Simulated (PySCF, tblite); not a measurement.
# C2H2F2Se, a complex of two parts: NMR shifts, interaction energy, infrared bands, spin-spin couplings and core binding energies, part 3 of 4

tblite 0.8.0 and PySCF 2.14.0. Atoms count from 0, parts from 1.

## (7) Interaction energy: PBE0-D3(BJ)/def2-TZVPD

The job: settings as JSON, then the geometry in Å.

```
{"job": {"kind": "inter", "xc": "PBE0", "basis": "def2-TZVPD", "disp": "d3bj"}, "charge": 0, "multiplicity": 1, "parts": [{"atoms": "0-2", "charge": 0, "multiplicity": 1}, {"atoms": "3-6", "charge": 0, "multiplicity": 1}]}
F     -1.348489    -0.118401    -0.008280
Se     0.039811     0.985487    -0.226797
F      1.153710    -0.166202     0.510771
C      2.262709     2.223638    -1.015405
C      2.046622     2.708256     0.080045
H      2.517148     1.825346    -1.981286
H      1.918861     3.163737     1.045693
```

Method: PBE0-D3(BJ)/def2-TZVPD interaction energy, counterpoise and uncorrected, gas phase.

The log of the run:

```text
part 1, own basis, geometry of the cluster
coarse grid: 17936 points
cycle   1  E = -2600.7129318950  dE = -6.423e-01  |g| = 8.156e-01  |ddm| = 1.609e+00
cycle   2  E = -2600.3750436354  dE =  3.379e-01  |g| = 1.655e+00  |ddm| = 1.176e+00
cycle   3  E = -2600.8165237405  dE = -4.415e-01  |g| = 1.093e-01  |ddm| = 7.775e-01
cycle   4  E = -2600.8178704389  dE = -1.347e-03  |g| = 4.232e-02  |ddm| = 7.723e-02
cycle   5  E = -2600.8180218831  dE = -1.514e-04  |g| = 2.219e-02  |ddm| = 2.403e-02
cycle   6  E = -2600.8181000506  dE = -7.817e-05  |g| = 2.299e-03  |ddm| = 1.034e-02
cycle   7  E = -2600.8181010957  dE = -1.045e-06  |g| = 3.350e-04  |ddm| = 1.568e-03
final grid: 36288 points
cycle   8  E = -2600.8181770897  dE = -2.138e-07  |g| = 3.305e-04  |ddm| = 7.993e-04
cycle   9  E = -2600.8181770653  dE =  2.441e-08  |g| = 5.107e-04  |ddm| = 4.239e-04
cycle  10  E = -2600.8181771055  dE = -4.014e-08  |g| = 8.287e-05  |ddm| = 2.613e-04
cycle  11  E = -2600.8181771064  dE = -9.572e-10  |g| = 1.053e-05  |ddm| = 4.332e-05
converged SCF energy = -2600.8181771064

part 2, own basis, geometry of the cluster
coarse grid: 3416 points
cycle   1  E = -77.2347359254  dE =  8.364e-02  |g| = 3.044e-01  |ddm| = 1.904e+00
cycle   2  E = -77.2388161196  dE = -4.080e-03  |g| = 2.718e-01  |ddm| = 6.442e-01
cycle   3  E = -77.2586688742  dE = -1.985e-02  |g| = 1.412e-02  |ddm| = 2.782e-01
cycle   4  E = -77.2587198168  dE = -5.094e-05  |g| = 1.765e-03  |ddm| = 8.552e-02
cycle   5  E = -77.2587204599  dE = -6.430e-07  |g| = 1.298e-04  |ddm| = 2.692e-03
final grid: 33160 points
cycle   6  E = -77.2552139833  dE = -1.396e-05  |g| = 3.183e-03  |ddm| = 7.255e-02
cycle   7  E = -77.2552145295  dE = -5.462e-07  |g| = 2.778e-03  |ddm| = 7.578e-03
cycle   8  E = -77.2552165875  dE = -2.058e-06  |g| = 1.640e-04  |ddm| = 4.457e-03
cycle   9  E = -77.2552165869  dE =  6.377e-10  |g| = 1.629e-04  |ddm| = 6.109e-04
cycle  10  E = -77.2552165935  dE = -6.669e-09  |g| = 1.848e-05  |ddm| = 1.140e-04
cycle  11  E = -77.2552165936  dE = -8.215e-11  |g| = 6.156e-07  |ddm| = 4.450e-05
converged SCF energy = -77.2552165936

part 1, own basis, relaxed alone
coarse grid: 17936 points
cycle   1  E = -2600.7230670169  dE = -6.118e-01  |g| = 7.964e-01  |ddm| = 1.623e+00
cycle   2  E = -2600.4451998888  dE =  2.779e-01  |g| = 1.542e+00  |ddm| = 1.104e+00
cycle   3  E = -2600.8189206587  dE = -3.737e-01  |g| = 1.042e-01  |ddm| = 7.198e-01
cycle   4  E = -2600.8202488596  dE = -1.328e-03  |g| = 3.147e-02  |ddm| = 7.145e-02
cycle   5  E = -2600.8203596914  dE = -1.108e-04  |g| = 2.928e-03  |ddm| = 1.402e-02
cycle   6  E = -2600.8203612919  dE = -1.600e-06  |g| = 4.899e-04  |ddm| = 1.917e-03
final grid: 36288 points
cycle   7  E = -2600.8203943601  dE = -2.401e-07  |g| = 4.353e-04  |ddm| = 1.055e-03
cycle   8  E = -2600.8203943308  dE =  2.933e-08  |g| = 6.117e-04  |ddm| = 5.288e-04
cycle   9  E = -2600.8203943865  dE = -5.571e-08  |g| = 1.415e-04  |ddm| = 3.235e-04
cycle  10  E = -2600.8203943897  dE = -3.220e-09  |g| = 1.241e-05  |ddm| = 7.776e-05
cycle  11  E = -2600.8203943897  dE = -1.273e-11  |g| = 1.057e-05  |ddm| = 1.029e-05
converged SCF energy = -2600.8203943897

part 2, own basis, relaxed alone
coarse grid: 3416 points
cycle   1  E = -77.2344734045  dE =  9.833e-02  |g| = 3.138e-01  |ddm| = 2.071e+00
cycle   2  E = -77.2385533400  dE = -4.080e-03  |g| = 2.813e-01  |ddm| = 7.921e-01
cycle   3  E = -77.2597356940  dE = -2.118e-02  |g| = 1.420e-02  |ddm| = 3.315e-01
cycle   4  E = -77.2597872296  dE = -5.154e-05  |g| = 1.741e-03  |ddm| = 1.144e-01
cycle   5  E = -77.2597878413  dE = -6.118e-07  |g| = 9.034e-05  |ddm| = 2.888e-03
final grid: 33160 points
cycle   6  E = -77.2561391434  dE = -1.414e-05  |g| = 3.162e-03  |ddm| = 9.601e-02
cycle   7  E = -77.2561396701  dE = -5.267e-07  |g| = 2.774e-03  |ddm| = 8.415e-03
cycle   8  E = -77.2561417068  dE = -2.037e-06  |g| = 2.322e-04  |ddm| = 5.622e-03
cycle   9  E = -77.2561417007  dE =  6.050e-09  |g| = 2.734e-04  |ddm| = 7.776e-04
cycle  10  E = -77.2561417197  dE = -1.894e-08  |g| = 1.183e-05  |ddm| = 1.854e-04
cycle  11  E = -77.2561417197  dE = -3.203e-11  |g| = 5.878e-07  |ddm| = 6.103e-05
converged SCF energy = -77.2561417197

cluster
final grid: 69448 points
cycle   1  E = -2678.0827824463  dE = -3.278e-02  |g| = 7.339e-02  |ddm| = 1.585e+00
cycle   2  E = -2678.0837736099  dE = -9.912e-04  |g| = 6.962e-02  |ddm| = 4.255e-01
cycle   3  E = -2678.0847963079  dE = -1.023e-03  |g| = 2.950e-02  |ddm| = 8.131e-02
cycle   4  E = -2678.0849426346  dE = -1.463e-04  |g| = 6.694e-03  |ddm| = 2.713e-02
cycle   5  E = -2678.0849547679  dE = -1.213e-05  |g| = 3.282e-03  |ddm| = 2.666e-02
cycle   6  E = -2678.0849569642  dE = -2.196e-06  |g| = 4.228e-04  |ddm| = 4.993e-03
cycle   7  E = -2678.0849570104  dE = -4.612e-08  |g| = 8.563e-05  |ddm| = 1.308e-03
cycle   8  E = -2678.0849570112  dE = -8.386e-10  |g| = 7.765e-05  |ddm| = 2.760e-04
cycle   9  E = -2678.0849570122  dE = -1.015e-09  |g| = 2.058e-05  |ddm| = 7.294e-05
cycle  10  E = -2678.0849570123  dE = -8.231e-11  |g| = 7.263e-06  |ddm| = 2.927e-05
converged SCF energy = -2678.0849570123

part 1 in the basis of the cluster
final grid: 69448 points
cycle   1  E = -2600.8184397127  dE = -2.649e-04  |g| = 1.012e-03  |ddm| = 1.463e+00
cycle   2  E = -2600.8184398922  dE = -1.795e-07  |g| = 5.684e-04  |ddm| = 7.135e-02
cycle   3  E = -2600.8184399086  dE = -1.637e-08  |g| = 2.143e-04  |ddm| = 1.998e-03
cycle   4  E = -2600.8184399117  dE = -3.079e-09  |g| = 1.425e-04  |ddm| = 1.045e-03
cycle   5  E = -2600.8184399149  dE = -3.248e-09  |g| = 8.106e-06  |ddm| = 2.741e-04
cycle   6  E = -2600.8184399149  dE =  1.592e-11  |g| = 3.131e-06  |ddm| = 2.307e-05
converged SCF energy = -2600.8184399149

part 2 in the basis of the cluster
final grid: 69448 points
cycle   1  E = -77.2553090765  dE = -9.310e-05  |g| = 8.615e-04  |ddm| = 4.365e-01
cycle   2  E = -77.2553096501  dE = -5.736e-07  |g| = 3.977e-04  |ddm| = 1.596e-02
cycle   3  E = -77.2553096890  dE = -3.883e-08  |g| = 1.816e-04  |ddm| = 1.520e-03
cycle   4  E = -77.2553096981  dE = -9.121e-09  |g| = 4.801e-06  |ddm| = 3.175e-04
cycle   5  E = -77.2553096981  dE =  9.038e-12  |g| = 7.874e-06  |ddm| = 1.691e-05
converged SCF energy = -77.2553096981

Interaction energy (kcal/mol)
  counterpoise       -8.562
  uncorrected        -8.787
  dispersion part    -1.529
  deformation         1.971
  binding            -6.591

Decomposition of the uncorrected value (kcal/mol)
  electrostatic     -23.721
  Pauli              38.395
  orbital           -21.931
  dispersion         -1.529

Charge of each part in the cluster: -0.066 0.066
```

Run time: 14 s. Hardware: 1 thread of AMD EPYC 9R45, shared host; peak memory 0.95 GiB.

Counterpoise interaction energy: -8.56 kcal/mol.

## (8) Infrared spectrum: PBE0-D3(BJ)/def2-SVPD

The job: settings as JSON, then the geometry in Å.

```
{"job": {"kind": "irdft", "xc": "PBE0", "basis": "def2-SVPD", "disp": "d3bj", "grid": 2}, "charge": 0, "multiplicity": 1, "parts": [{"atoms": "0-2", "charge": 0, "multiplicity": 1}, {"atoms": "3-6", "charge": 0, "multiplicity": 1}]}
F     -1.348489    -0.118401    -0.008280
Se     0.039811     0.985487    -0.226797
F      1.153710    -0.166202     0.510771
C      2.262709     2.223638    -1.015405
C      2.046622     2.708256     0.080045
H      2.517148     1.825346    -1.981286
H      1.918861     3.163737     1.045693
```

With the program's defaults for keys left out, this is: PBE0-D3(BJ)/def2-SVPD harmonic vibrations by differences of gradients, gas phase.

The log of the run:

```text
coarse grid: 33240 points
cycle   1  E = -2677.3796108976  dE = -5.369e-01  |g| = 7.064e-01  |ddm| = 5.418e+00
cycle   2  E = -2677.1430795577  dE =  2.365e-01  |g| = 1.373e+00  |ddm| = 1.635e+00
cycle   3  E = -2677.4714722768  dE = -3.284e-01  |g| = 1.047e-01  |ddm| = 9.951e-01
cycle   4  E = -2677.4733006727  dE = -1.828e-03  |g| = 5.568e-02  |ddm| = 1.927e-01
cycle   5  E = -2677.4739406431  dE = -6.400e-04  |g| = 2.193e-02  |ddm| = 6.923e-02
cycle   6  E = -2677.4740278133  dE = -8.717e-05  |g| = 3.812e-03  |ddm| = 1.947e-02
cycle   7  E = -2677.4740317204  dE = -3.907e-06  |g| = 4.948e-04  |ddm| = 7.452e-03
final grid: 69448 points
cycle   8  E = -2677.4740100228  dE = -7.227e-08  |g| = 5.070e-04  |ddm| = 3.368e-03
cycle   9  E = -2677.4740099554  dE =  6.745e-08  |g| = 7.921e-04  |ddm| = 1.452e-03
cycle  10  E = -2677.4740100844  dE = -1.290e-07  |g| = 1.427e-04  |ddm| = 7.778e-04
cycle  11  E = -2677.4740100878  dE = -3.385e-09  |g| = 2.298e-05  |ddm| = 1.299e-04
cycle  12  E = -2677.4740100879  dE = -1.014e-10  |g| = 6.773e-06  |ddm| = 2.944e-05
converged SCF energy = -2677.4740100879

mode    cm-1     km/mol
  1      92.9      9.63
  2     115.1      0.17
  3     127.9      4.94
  4     142.4      1.24
  5     265.1      0.01
  6     273.6      9.04
  7     618.2    196.21
  8     646.1      1.19
  9     671.7     73.68
 10     683.3      0.12
 11     739.9     35.47
 12     765.6     85.60
 13    2026.2      0.50
 14    3404.9    147.14
 15    3504.0      6.83
```

It took 3.9 min on 1 thread of AMD EPYC 9R45, shared host; peak memory 0.77 GiB.

The strongest bands and the atoms that carry them:

```
cm⁻¹  km/mol                       atoms
  93     9.6  C3 36 %, C4 35 %, Se1 15 %
 618   196.2           F0 74 %, Se1 17 %
 672    73.7           F2 73 %, Se1 19 %
 740    35.5            H5 46 %, H6 46 %
 766    85.6            H5 46 %, H6 46 %
3405   147.1            H5 46 %, H6 46 %
```

Strongest bands of the parts alone (cm⁻¹, km/mol): part 1: 252 (5), 675 (96), 704 (53); part 2: 765 (90), 765 (90), 3418 (101).

On forming the cluster at 298.15 K and 1 atm (harmonic, kcal/mol): zero-point energy +0.79, all enthalpy terms beyond the electronic energy +0.78, −TΔS +8.42.

## (9) Indirect couplings: B3LYP/pcSseg-1+pcJ-1

The job: settings as JSON, then the geometry in Å.

```
{"job": {"kind": "j", "xc": "B3LYP", "basis": "pcJ-1"}, "charge": 0, "multiplicity": 1, "parts": [{"atoms": "0-2", "charge": 0, "multiplicity": 1}, {"atoms": "3-6", "charge": 0, "multiplicity": 1}]}
F     -1.348489    -0.118401    -0.008280
Se     0.039811     0.985487    -0.226797
F      1.153710    -0.166202     0.510771
C      2.262709     2.223638    -1.015405
C      2.046622     2.708256     0.080045
H      2.517148     1.825346    -1.981286
H      1.918861     3.163737     1.045693
```

Method: B3LYP/pcJ-1 Se:pcSseg-1 indirect spin-spin coupling, non-relativistic, gas phase.

The log of the run:

```text
coarse grid: 33240 points
cycle   1  E = -2678.1767951538  dE = -6.022e-01  |g| = 1.146e+00  |ddm| = 2.599e+00
cycle   2  E = -2677.7539863286  dE =  4.228e-01  |g| = 1.941e+00  |ddm| = 1.600e+00
cycle   3  E = -2678.3050474793  dE = -5.511e-01  |g| = 3.057e-01  |ddm| = 1.199e+00
cycle   4  E = -2678.3191037392  dE = -1.406e-02  |g| = 1.105e-01  |ddm| = 2.437e-01
cycle   5  E = -2678.3210131760  dE = -1.909e-03  |g| = 4.528e-02  |ddm| = 1.098e-01
cycle   6  E = -2678.3213588640  dE = -3.457e-04  |g| = 1.176e-02  |ddm| = 3.024e-02
cycle   7  E = -2678.3213835696  dE = -2.471e-05  |g| = 1.865e-03  |ddm| = 1.140e-02
cycle   8  E = -2678.3213846812  dE = -1.112e-06  |g| = 3.279e-04  |ddm| = 2.353e-03
final grid: 69448 points
cycle   9  E = -2678.3213353083  dE = -5.764e-08  |g| = 3.786e-04  |ddm| = 7.368e-04
cycle  10  E = -2678.3213352656  dE =  4.271e-08  |g| = 5.786e-04  |ddm| = 5.840e-04
cycle  11  E = -2678.3213353258  dE = -6.024e-08  |g| = 1.583e-04  |ddm| = 3.860e-04
cycle  12  E = -2678.3213353309  dE = -5.044e-09  |g| = 2.262e-05  |ddm| = 1.008e-04
cycle  13  E = -2678.3213353310  dE = -8.731e-11  |g| = 1.003e-05  |ddm| = 1.868e-05
converged SCF energy = -2678.3213353310

Indirect spin-spin couplings (Hz)
  i      j    bonds     total        FC       PSO       DSO        SD
  0 F    2 F    2    875.203    -9.308   580.808    -0.498   304.200
  0 F    3 C   99      4.930     2.315     0.668    -0.709     2.657
  0 F    4 C   99      4.803     2.277     0.627    -0.710     2.608
  0 F    5 H   99     -3.142    -2.440     1.191    -1.991     0.098
  0 F    6 H   99     -3.122    -2.422     1.187    -1.991     0.105
  2 F    3 C   99      7.233     0.904     3.452     0.105     2.772
  2 F    4 C   99      7.175     0.888     3.437     0.108     2.741
  2 F    5 H   99      0.741    -1.170     2.306    -0.168    -0.228
  2 F    6 H   99      0.753    -1.155     2.292    -0.149    -0.234
  3 C    4 C    1    197.606   179.268     6.920     0.118    11.301
  3 C    5 H    1    286.154   286.168    -1.411     0.616     0.781
  3 C    6 H    2     52.874    47.973     5.216    -1.058     0.743
  4 C    5 H    2     52.876    47.976     5.216    -1.058     0.743
  4 C    6 H    1    286.177   286.190    -1.411     0.617     0.781
  5 H    6 H    3     11.124     9.522     4.082    -3.022     0.541

== part 1 alone, relaxed ==
coarse grid: 17936 points
cycle   1  E = -2600.8576315876  dE = -7.227e-01  |g| = 1.092e+00  |ddm| = 1.926e+00
cycle   2  E = -2600.4771046208  dE =  3.805e-01  |g| = 1.837e+00  |ddm| = 1.471e+00
cycle   3  E = -2600.9669376185  dE = -4.898e-01  |g| = 2.704e-01  |ddm| = 1.093e+00
cycle   4  E = -2600.9781551480  dE = -1.122e-02  |g| = 6.522e-02  |ddm| = 1.618e-01
cycle   5  E = -2600.9785272895  dE = -3.721e-04  |g| = 7.637e-03  |ddm| = 3.624e-02
cycle   6  E = -2600.9785356886  dE = -8.399e-06  |g| = 9.096e-04  |ddm| = 7.781e-03
final grid: 36288 points
cycle   7  E = -2600.9785036817  dE = -1.217e-07  |g| = 8.316e-04  |ddm| = 1.689e-03
cycle   8  E = -2600.9785035387  dE =  1.430e-07  |g| = 1.301e-03  |ddm| = 1.398e-03
cycle   9  E = -2600.9785038000  dE = -2.614e-07  |g| = 2.476e-04  |ddm| = 7.890e-04
cycle  10  E = -2600.9785038089  dE = -8.870e-09  |g| = 3.322e-05  |ddm| = 1.446e-04
cycle  11  E = -2600.9785038090  dE = -1.364e-10  |g| = 9.495e-06  |ddm| = 1.984e-05
converged SCF energy = -2600.9785038090

Indirect spin-spin couplings (Hz)
  i      j    bonds     total        FC       PSO       DSO        SD
  0 F    2 F    2   1376.600     4.746   932.720    -1.149   440.283

== part 2 alone, relaxed ==
coarse grid: 3416 points
cycle   1  E = -77.2947161067  dE =  8.526e-02  |g| = 3.217e-01  |ddm| = 1.724e+00
cycle   2  E = -77.2978319698  dE = -3.116e-03  |g| = 2.977e-01  |ddm| = 5.038e-01
cycle   3  E = -77.3207312397  dE = -2.290e-02  |g| = 1.326e-02  |ddm| = 2.059e-01
cycle   4  E = -77.3207704955  dE = -3.926e-05  |g| = 1.723e-03  |ddm| = 1.044e-02
cycle   5  E = -77.3207710787  dE = -5.832e-07  |g| = 1.452e-04  |ddm| = 1.490e-03
final grid: 33160 points
cycle   6  E = -77.3389541593  dE = -3.262e-05  |g| = 2.412e-03  |ddm| = 8.769e-03
cycle   7  E = -77.3389543242  dE = -1.649e-07  |g| = 2.179e-03  |ddm| = 3.163e-03
cycle   8  E = -77.3389555488  dE = -1.225e-06  |g| = 3.715e-04  |ddm| = 1.581e-03
cycle   9  E = -77.3389555176  dE =  3.115e-08  |g| = 5.069e-04  |ddm| = 4.721e-04
cycle  10  E = -77.3389555823  dE = -6.464e-08  |g| = 5.630e-06  |ddm| = 2.800e-04
cycle  11  E = -77.3389555823  dE = -5.286e-12  |g| = 6.577e-07  |ddm| = 2.617e-06
converged SCF energy = -77.3389555823

Indirect spin-spin couplings (Hz)
  i      j    bonds     total        FC       PSO       DSO        SD
  0 C    1 C    1    213.588   192.032     8.861     0.017    12.678
  0 C    2 H    1    273.486   273.474    -0.996     0.305     0.703
  0 C    3 H    2     53.793    48.368     5.909    -1.312     0.827
  1 C    2 H    2     53.792    48.368     5.910    -1.312     0.827
  1 C    3 H    1    273.490   273.479    -0.996     0.305     0.703
  2 H    3 H    3     11.489     9.879     4.462    -3.482     0.631
```

Run time: 18 s. Hardware: 1 thread of AMD EPYC 9R45, shared host; peak memory 0.95 GiB.

A choice of the couplings up to four bonds, sorted by the number of bonds, with means over like pairs; isotopes 13C, 19F, 1H:

```
 pair  bonds  J (Hz)  Fermi contact (Hz)
C3–H5      1   286.2               286.2
C3–C4      1   197.6               179.3
F0–F2      2   875.2                -9.3
C3–H6      2    52.9                48.0
H5–H6      3    11.1                 9.5
```

The response was solved for the nuclei of C, F, H alone, so couplings that need other nuclei can be missing.

What binding changes (parts relaxed alone, same level, their own basis):

```
 pair  alone (Hz)  in the cluster  change (Hz)
F0–F2      1376.6           875.2       -501.4
C3–C4       213.6           197.6        -16.0
C4–H6       273.5           286.2        +12.7
C3–H5       273.5           286.2        +12.7
C3–H6        53.8            52.9         -0.9
C4–H5        53.8            52.9         -0.9
```

(Continued in part 4 of 4.)
